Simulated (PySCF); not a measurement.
# C3N3Tb (Tb(NC)3): the cost of one run

Program: PySCF 2.14.0. Level of theory: PBE0, Tb lcecp-1-SVP with ECP54, N def2-SVP, C def2-SVP; scalar-relativistic core potentials, no spin–orbit coupling. These are calculated values, not measurements.

## 1. The system as given

7 atoms, charge 0, spin multiplicity 1.

Bond lengths: Tb1–N2 2.344 Å, Tb1–N4 2.344 Å, Tb1–N6 2.344 Å, N2–C3 1.180 Å, N4–C5 1.180 Å, N6–C7 1.180 Å. Angles: N2–Tb1–N4 120.0°, N2–Tb1–N6 120.0°, N4–Tb1–N6 120.0°, Tb1–N2–C3 180.0°, Tb1–N4–C5 180.0°, Tb1–N6–C7 180.0°.

Coordinates:

```xyz
7

Tb    0.0000    0.0000    0.0000
N     2.3436    0.0000    0.0000
C     3.5236    0.0000    0.0000
N    -1.1718    2.0296    0.0000
C    -1.7618    3.0515    0.0000
N    -1.1718   -2.0296    0.0000
C    -1.7618   -3.0515    0.0000
```

Formal oxidation states: Tb +3. Each metal's 8 4f electrons lie in its core potential, so multiplicities, spins and levels count the valence alone.

## 2. SCF at the start, singlet

Input file run.py (the lines that set the calculation):

```python
mol = gto.M(atom='''
Tb     0.00000     0.00000     0.00000
N      2.34360     0.00000     0.00000
C      3.52360     0.00000     0.00000
N     -1.17180     2.02960     0.00000
C     -1.76180     3.05150     0.00000
N     -1.17180    -2.02960     0.00000
C     -1.76180    -3.05150     0.00000''',
    basis={'Tb': 'lcecp-1-SVP', 'N': 'def2-SVP', 'C': 'def2-SVP'},
    ecp={'Tb': 'lcecp-1-SVP'},
    charge=0, spin=0)
mf = dft.RKS(mol, xc='PBE0')
mf.grids.atom_grid = (50, 194)  # f atoms: unpruned, at least (60, 302)
mf = mf.density_fit()  # fitting sets: Tb AutoAux, N def2-universal-JKFIT, C def2-universal-JKFIT
mf.conv_tol = 1e-08; mf.max_cycle = 55
mf.kernel(dm0)  # dm0: free metal ions and neutral atoms
```

On the command line:

```
> OMP_NUM_THREADS=2 python run.py
```

**Question.** How long does this run take on 2 threads of Arm Neoverse V1, shared host, and how much memory does it need?

About 3.3 s, with a peak of 0.6 GiB.
